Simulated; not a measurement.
# CH6OSiTe, SMILES [SiH3]OC[TeH]: vertical energies of changing the electron count

With the Python package of the program (0.2.0).

Interactive session:
```pycon
>>> import dft as az
>>> def single_point(molecule, charge=0, unpaired=0):
...     calc = molecule.calculation().basis(gaussian="def2-SVPD").correlation("mp2")
...     if charge:
...         calc = calc.charge(charge)
...     if unpaired:
...         calc = calc.spin("collinear", total=unpaired)
...     report = calc.run().report
...     if report["published_state_doubts"]:
...         print("  doubts:", report["published_state_doubts"])
...     return report["free_energy_ev"]
...
>>> geometry_ang = [
...     ("Si", (0.0839, 1.5751, -0.1546)),
...     ("O", (-0.1419, -0.0061, -0.7414)),
...     ("C", (-0.3046, -0.8555, 0.3542)),
...     ("Te", (-0.4079, -2.8565, -0.3432)),
...     ("H", (0.1771, 2.5206, -1.3322)),
...     ("H", (1.2352, 1.7431, 0.6767)),
...     ("H", (-1.1265, 2.0095, 0.613)),
...     ("H", (-1.1473, -0.6012, 0.9509)),
...     ("H", (0.6381, -0.8123, 1.0573)),
...     ("H", (1.077, -2.7679, -1.0778)),
... ]
>>> mol = az.Crystal.molecule()
>>> for symbol, xyz in geometry_ang:
...     mol = mol.atom(symbol, xyz)
...
>>> # total-energy differences at one geometry
>>> parent = single_point(mol, 0, 0)
>>> cation = single_point(mol, 1, 1)
>>> print(f"E(N)   = {parent:.5f} eV")
E(N)   = -18300.97616 eV
>>> print(f"E(N-1) = {cation:.5f} eV  (1 unpaired)")
E(N-1) = -18292.72364 eV  (1 unpaired)
>>> print(f"vertical ionisation energy {cation - parent:.3f} eV")
vertical ionisation energy 8.253 eV
>>> anion = single_point(mol, -1, 1)
>>> print(f"E(N+1) = {anion:.5f} eV  (1 unpaired)")
E(N+1) = -18300.19789 eV  (1 unpaired)
>>> print(f"vertical electron affinity {parent - anion:.3f} eV" + ("" if anion < parent else " (unbound in this basis)"))
vertical electron affinity -0.778 eV (unbound in this basis)
>>> print(f"fundamental gap IP - EA = {cation + anion - 2 * parent:.3f} eV")
fundamental gap IP - EA = 9.031 eV
```

At this unrelaxed geometry removing an electron costs 8.25 eV and an added one is unbound in this basis (by 0.78 eV).

Notes:
- Total energies depend on the basis set; only differences at equal settings carry meaning.
- The geometry is a force-field or estimated start, not a minimum of this method, and the basis set is short of its limit. All parts are taken at fixed geometry, without zero-point energy. At an unrelaxed start these energies can be a whole eV from those at the minimum, and a small affinity can change sign.
- def2 sets replace the cores of elements past krypton by effective core potentials.
- A negative electron affinity means that the anion is unbound here; its size hangs on the basis and tends to about zero as the basis grows, and so does its part in any gap built on it.
- The whole script took 110 s on 1 thread of Arm Neoverse N1 (shared host), peak memory 0.65 GiB.
